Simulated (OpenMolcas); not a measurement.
**Re⁵⁺ among point charges: CASSCF and CASPT2 levels and susceptibility**

How does a field of 6 point charges split the states of Re⁵⁺, and what χT follows?

Program: OpenMolcas 26.06. Level of theory: state-averaged CASSCF and CASPT2, spin-orbit coupling by RASSI with atomic mean-field integrals. These are calculated values, not measurements, unless marked.

## Step 1: The system

| Item | Value |
| --- | --- |
| Species | Re⁵⁺ (rhenium, Z = 75, 70 electrons) |
| Basis | ANO-RCC-VTZP [8s7p5d3f2g1h], 104 functions |
| Scalar Hamiltonian | DKH2, point nucleus |
| Inactive shells | 1s 2s 2p 3s 3p 3d 4s 4p 4d 4f 5s 5p |
| Active space | 2 electrons in 5 orbitals (5d) |
| Some configurations of this space | 5d2 |
| Orbitals | optimised for each spin and parity, averaged over all roots |

Outer shells as boxes (Hund's rule):

5d2
```
5d [↑ ][↑ ][  ][  ][  ]
```

The ion sits among 6 point charges of -1.7 e arranged as an octahedron (Oh), 2.17 Å from the ion.

Each step is its own input file, run in one work folder so that later steps find the files of earlier ones. Labels, J, g values, rates, χT and fits are worked out afterwards by a script from the matrices that RASSI stores. The input lists half of the charges; inversion (Group=XYZ) makes the rest.

## Step 2: GATEWAY and SEWARD: basis and integrals

Input file a.inp:

```
&GATEWAY
Coord
1

Re 0.0 0.0 0.0
Basis=ANO-RCC-VTZP
Group=XYZ
NoMove
AngMom=0.0 0.0 0.0
AMFI
XField
3 Angstrom 0
2.170000 0.000000 0.000000 -1.700000
0.000000 2.170000 0.000000 -1.700000
0.000000 0.000000 2.170000 -1.700000
&SEWARD
```

On the command line:

```bash
$ OMP_NUM_THREADS=1 MOLCAS_MEM=1689 MOLCAS_PROJECT=a pymolcas a.inp > a.log
```

Standard output:

```text
Basis set label: RE.ANO-RCC...8S7P5D3F2G1H.

      Electronic valence basis set:
      ------------------
      Associated Effective Charge  75.000000 au
      Associated Actual Charge     75.000000 au
      Nuclear Model: Point charge

      Shell  nPrim  nBasis  Cartesian Spherical Contaminant
         s      24       8        X
         p      21       7        X
         d      15       5                 X
         f      11       3                 X
         g       4       2                 X
         h       2       1                 X
                  Relativistic Douglas-Kroll-Hess integrals:
                    - DKH order of Hamiltonian: 2
                    - DKH order of Properties : 0
                  Atomic mean-field integrals
```

## Step 3: CASSCF: triplets of even parity, 10 roots

Input file a.inp:

```
&RASSCF
FileOrb=start.orb
Symmetry=1
Spin=3
nActEl=2 0 0
Inactive=15 19
Ras2=5 0
CIRoot=10 10 1
SDav=10
CIMx=300
Iter=120 100
PrWF=0.3
OrbListing=Nothing
MaxOrb=0
>>> COPY $Project.JobIph JOB001
```

On the command line:

```bash
$ OMP_NUM_THREADS=1 MOLCAS_MEM=1689 MOLCAS_PROJECT=a pymolcas a.inp > a.log
```

start.orb holds the contracted functions of the basis, ordered by shell, or the orbitals of the step before.

Standard output, shortened:

```text
[...]
      Number of active orbitals                  5
[...]
      Spin quantum number                      1.0
[...]
      Active orbitals                            5   0
[...]
      Number of CSFs                            10
      Number of root(s) required                10
[...]
      Convergence after  8 iterations
[...]
      Natural orbitals and occupation numbers for root  1
      sym 1:   0.021666   0.978334  -0.000000   0.978334   0.021666
      Natural orbitals and occupation numbers for root  2
      sym 1:   0.951764   0.951764   0.048236   0.048236   0.000000
      Natural orbitals and occupation numbers for root  3
      sym 1:   0.984369   0.984369   0.015631   0.015631   0.000000
::    RASSCF root number  1 Total energy: -16683.88939742
::    RASSCF root number  2 Total energy: -16683.88939742
::    RASSCF root number  3 Total energy: -16683.88939742
[...]
::    RASSCF root number  7 Total energy: -16683.83680173
::    RASSCF root number  8 Total energy: -16683.80960213
::    RASSCF root number  9 Total energy: -16683.80960213
::    RASSCF root number 10 Total energy: -16683.80960213
```

## Step 4: CASSCF: singlets of even parity, 15 roots

Input file a.inp:

```
&RASSCF
FileOrb=start.orb
Symmetry=1
Spin=1
nActEl=2 0 0
Inactive=15 19
Ras2=5 0
CIRoot=15 15 1
SDav=15
CIMx=300
Iter=120 100
PrWF=0.3
OrbListing=Nothing
MaxOrb=0
>>> COPY $Project.JobIph JOB002
```

Standard output, shortened:

```text
[...]
      Number of active orbitals                  5
[...]
      Spin quantum number                      0.0
[...]
      Active orbitals                            5   0
[...]
      Number of CSFs                            15
      Number of root(s) required                15
[...]
      Convergence after  7 iterations
[...]
      Natural orbitals and occupation numbers for root  1
      sym 1:   0.896756   0.821568   0.122615   0.158997   0.000064
      Natural orbitals and occupation numbers for root  2
      sym 1:   0.930247   0.176797   0.000245   0.785895   0.106816
      Natural orbitals and occupation numbers for root  3
      sym 1:   0.161215   0.841293   0.000000   0.837971   0.159522
::    RASSCF root number  1 Total energy: -16683.83086006
::    RASSCF root number  2 Total energy: -16683.83086006
::    RASSCF root number  3 Total energy: -16683.83086006
[...]
::    RASSCF root number 12 Total energy: -16683.78485388
::    RASSCF root number 13 Total energy: -16683.76840510
::    RASSCF root number 14 Total energy: -16683.76840510
::    RASSCF root number 15 Total energy: -16683.66175393
```

## Step 5: State interaction with spin-orbit coupling

Input file a.inp:

```
&RASSI
NrOfJobIphs=2 10 15
1 2 3 4 5 6 7 8 9 10
1 2 3 4 5 6 7 8 9 10 11 12 13 14 15
IphNames
JOB001
JOB002
EJob
SpinOrbit
DIPRint=1.0
SOCoupling=1000.0
Subsets=2
Property=9
'ANGMOM' 1 'ANGMOM' 2 'ANGMOM' 3 'MLTPL  1' 1 'MLTPL  1' 2 'MLTPL  1' 3
'AMFI' 1 'AMFI' 2 'AMFI' 3
SOProperty=3
'ANGMOM' 1 'ANGMOM' 2 'ANGMOM' 3
```

Standard output, shortened:

```text
SPIN-FREE ENERGIES:
  (Shifted by EMIN (a.u.) =     -16683.8893974189)
 SF State       Relative EMIN(au)   Rel lowest level(eV)    D:o, cm**(-1)      L_eff
     1             0.0000000000        0.0000000000              0.0000         3.0
     2             0.0000000000        0.0000000000              0.0000         3.0
     3             0.0000000000        0.0000000000              0.0000         3.0
     4             0.0241625638        0.6574968571           5303.0698         3.0
     5             0.0241625638        0.6574968571           5303.0698         3.0
     6             0.0241625638        0.6574968571           5303.0698         3.0
     7             0.0525956888        1.4312016020          11543.4194         3.0
    11             0.0585373596        1.5928827022          12847.4654         2.5
    12             0.0585373596        1.5928827022          12847.4654         2.5
    13             0.0585373596        1.5928827022          12847.4654         2.5
[...]
Eigenvalues of complex Hamiltonian:
   -----------------------------------
  (Shifted by EMIN (a.u.) =     -16683.8893974189)
 SO State       Relative EMIN(au)   Rel lowest level(eV)    D:o, cm**(-1)     J-value
     1            -0.0361777844        0.0000000000              0.0000         1.9
     2            -0.0361777844        0.0000000001              0.0000         1.4
     3            -0.0310258990        0.1401899424           1130.7081         1.5
     4            -0.0310258990        0.1401899426           1130.7081         1.8
     5            -0.0310258990        0.1401899425           1130.7081         1.8
     6             0.0012945771        1.0196749019           8224.2327         2.4
     7             0.0012945771        1.0196749019           8224.2327         2.6
     8             0.0012945771        1.0196749018           8224.2327         2.3
     9             0.0104797767        1.2696169166          10240.1510         2.4
    10             0.0104797767        1.2696169165          10240.1510         2.4
    11             0.0104797767        1.2696169165          10240.1510         2.4
[...]
```

Time for these steps: 8 s (1 thread of Arm Neoverse V1, shared host).

States without spin-orbit coupling:

```
state  degeneracy  E (cm-1)  free-ion L (%)
  3T1           3         0          F (98)
  3T2           3      5303         F (100)
  3A2           1     11543         F (100)
  1T2           3     12847          D (82)
   1E           2     13275          D (67)
  3T1           3     17513          P (98)
  1T2           3     21005          G (82)
  1A1           1     22619          G (94)
  1T1           3     22945         G (100)
   1E           2     26555          G (67)
  1A1           1     49962          S (94)
```

With spin-orbit coupling:

```json
{"E (cm-1)": "0.0", "Degeneracy": "2", "Label": "E", "2S+1": "3"}
{"E (cm-1)": "1131", "Degeneracy": "3", "Label": "T2", "2S+1": "3"}
{"E (cm-1)": "8224", "Degeneracy": "3", "Label": "T1", "2S+1": "3"}
{"E (cm-1)": "10240", "Degeneracy": "3", "Label": "T2", "2S+1": "3"}
{"E (cm-1)": "11258", "Degeneracy": "1", "Label": "A2", "2S+1": "3"}
{"E (cm-1)": "12303", "Degeneracy": "1", "Label": "A1", "2S+1": "3"}
{"E (cm-1)": "15785", "Degeneracy": "3", "Label": "T1", "2S+1": "3"}
{"E (cm-1)": "16591", "Degeneracy": "2", "Label": "E", "2S+1": "3"}
{"E (cm-1)": "19128", "Degeneracy": "2", "Label": "E", "2S+1": "1"}
{"E (cm-1)": "19588", "Degeneracy": "1", "Label": "A1", "2S+1": "3"}
{"E (cm-1)": "19850", "Degeneracy": "3", "Label": "T2", "2S+1": "1"}
{"E (cm-1)": "20895", "Degeneracy": "3", "Label": "T2", "2S+1": "3"}
{"E (cm-1)": "23564", "Degeneracy": "3", "Label": "T1", "2S+1": "3"}
{"E (cm-1)": "29244", "Degeneracy": "3", "Label": "T2", "2S+1": "3"}
{"E (cm-1)": "29636", "Degeneracy": "2", "Label": "E", "2S+1": "3"}
{"E (cm-1)": "31648", "Degeneracy": "1", "Label": "A1", "2S+1": "1"}
{"E (cm-1)": "31934", "Degeneracy": "3", "Label": "T1", "2S+1": "1"}
{"E (cm-1)": "32508", "Degeneracy": "3", "Label": "T2", "2S+1": "1"}
{"E (cm-1)": "36992", "Degeneracy": "2", "Label": "E", "2S+1": "1"}
{"E (cm-1)": "60301", "Degeneracy": "1", "Label": "A1", "2S+1": "1"}
```

Powder χT (cm³ K/mol): 0.00 at 2 K, 0.00 at 5 K, 0.00 at 10 K, 0.01 at 20 K, 0.01 at 50 K, 0.03 at 100 K, 0.04 at 150 K, 0.06 at 200 K, 0.07 at 250 K, 0.08 at 300 K.

A ligand-field fit to the states below 45000 cm-1 gives 10Dq = 6255 cm-1, B = 871 cm-1 and C = 3612 cm-1 (C/B = 4.15), with a deviation of 79 cm-1.

## Step 6: CASPT2: IPEA 0.25, imaginary shift 0.1 (closed shells correlated: 5s 5p)

Input file a.inp:

```
>>> COPY JOB001 $Project.JobIph
&CASPT2
Multistate=10 1 2 3 4 5 6 7 8 9 10
NoMult
Frozen=14 16
IPEA=0.25
Imaginary=0.1
MaxIter=60
WThr=0.0 0.3 0.05
PrWF=0.5
NoMix
>>> COPY JOB002 $Project.JobIph
&CASPT2
Multistate=15 1 2 3 4 5 6 7 8 9 10 11 12 13 14 15
NoMult
Frozen=14 16
IPEA=0.25
Imaginary=0.1
MaxIter=60
WThr=0.0 0.3 0.05
PrWF=0.5
NoMix
```

Standard output, shortened:

```text
[...]
      Active orbitals                            5   0
[...]
      E2 (Variational):          -0.2206323392
      Total energy:          -16684.1100297580
[...]
::    CASPT2 Root  1     Total energy: -16684.11002976
::    CASPT2 Root  2     Total energy: -16684.11024765
[...]
::    CASPT2 Root 12     Total energy: -16684.01511936
::    CASPT2 Root 13     Total energy: -16683.99872335
::    CASPT2 Root 14     Total energy: -16683.99877682
::    CASPT2 Root 15     Total energy: -16683.90924816
```

This run: 8.2 s of run time, 1 thread of Arm Neoverse V1, shared host.

SS-CASPT2: lowest energy less the reference's lowest, -0.2207 hartree; reference weights 0.959 to 0.969.

Spin-free states, with their symmetry labels:

```csv
state,degeneracy,E (cm-1),free-ion L (%)
3T1,3,0,F (98)
3T2,3,4948,F (100)
1T2,3,10240,D (82)
1E,2,11108,D (67)
3A2,1,11635,F (100)
3T1,3,15880,P (98)
1T2,3,18643,G (82)
1A1,1,19866,G (94)
1T1,3,20656,G (100)
1E,2,24435,G (67)
1A1,1,44078,S (94)
```

With spin-orbit coupling:

| E (cm-1) | Degeneracy | Label | 2S+1 |
| --- | --- | --- | --- |
| 0 | 2 | E | 3 |
| 1030 | 3 | T2 | 3 |
| 8360 | 3 | T1 | 3 |
| 10190 | 3 | T2 | 3 |
| 11150 | 1 | A2 | 3 |
| 12210 | 1 | A1 | 3 |
| 15630 | 3 | T1 | 3 |
| 16310 | 2 | E | 3 |
| 17620 | 2 | E | 1 |
| 18110 | 1 | A1 | 3 |
| 18130 | 3 | T2 | 1 |
| 20470 | 3 | T2 | 3 |
| 22170 | 3 | T1 | 3 |
| 27790 | 3 | T2 | 3 |
| 28100 | 2 | E | 3 |
| 29290 | 1 | A1 | 1 |
| 30040 | 3 | T1 | 1 |
| 30840 | 3 | T2 | 1 |
| 35250 | 2 | E | 1 |
| 54940 | 1 | A1 | 1 |

Powder χT (cm³ K/mol): 0.00 at 2 K, 0.00 at 5 K, 0.00 at 10 K, 0.01 at 20 K, 0.02 at 50 K, 0.03 at 100 K, 0.05 at 150 K, 0.06 at 200 K, 0.08 at 250 K, 0.10 at 300 K.

A ligand-field fit to the states below 45000 cm-1 gives 10Dq = 6468 cm-1, B = 779 cm-1 and C = 3011 cm-1 (C/B = 3.87), with a deviation of 236 cm-1.

## Step 7: The methods side by side

A. CASSCF
B. SS-CASPT2, IPEA 0.25, imaginary shift 0.1 (closed shells correlated: 5s 5p)

| method | ground state | first state of that spin (cm-1) | first gap with spin-orbit (cm-1) | χT at 300 K |
| --- | --- | --- | --- | --- |
| A | 3T1 | 3T2 5303 | 1130.7 | 0.08 |
| B | 3T1 | 3T2 4948 | 1028.4 | 0.10 |

## Step 8: Outcome

| quantity | value |
| --- | --- |
| method | SS-CASPT2, IPEA 0.25, imaginary shift 0.1 (closed shells correlated: 5s 5p) |
| spin-free ground state | 3T1, 3-fold in its orbital part |
| first state of the same spin within the active space | 3T2 at 4950 cm⁻¹ |
| lowest level | 2-fold E, g = 0.00, 0.00, 0.00 |
| next level | 1028.4 cm⁻¹ |
| χT at 300 K | 0.10 cm³ K/mol |
| effective moment at 300 K | 0.88 μB |

Cost by method:

```csv
method,time of its own steps,time with the reference
A. CASSCF,8 s,8 s
"B. SS-CASPT2, IPEA 0.25, imaginary shift 0.1, +5s 5p",8.2 s,16 s
```

Times are of one thread on a shared host.

The spin-free ground state (3T1) comes to 98 % from free-ion F terms and keeps the highest spin of the shell. χT at 300 K is 0.10, against 1.00 cm³ K/mol for the spin alone, so spin-orbit coupling lowers it. A ligand-field fit to the states below 45000 cm-1 gives 10Dq = 6468 cm-1, B = 779 cm-1 and C = 3011 cm-1 (C/B = 3.87), with a deviation of 236 cm-1. CASPT2 does not keep the components of a term degenerate, and the means are used. The field of point charges can differ much from that of real complexes. Point charges carry no covalency, so the field is a model and not that of real ligands.
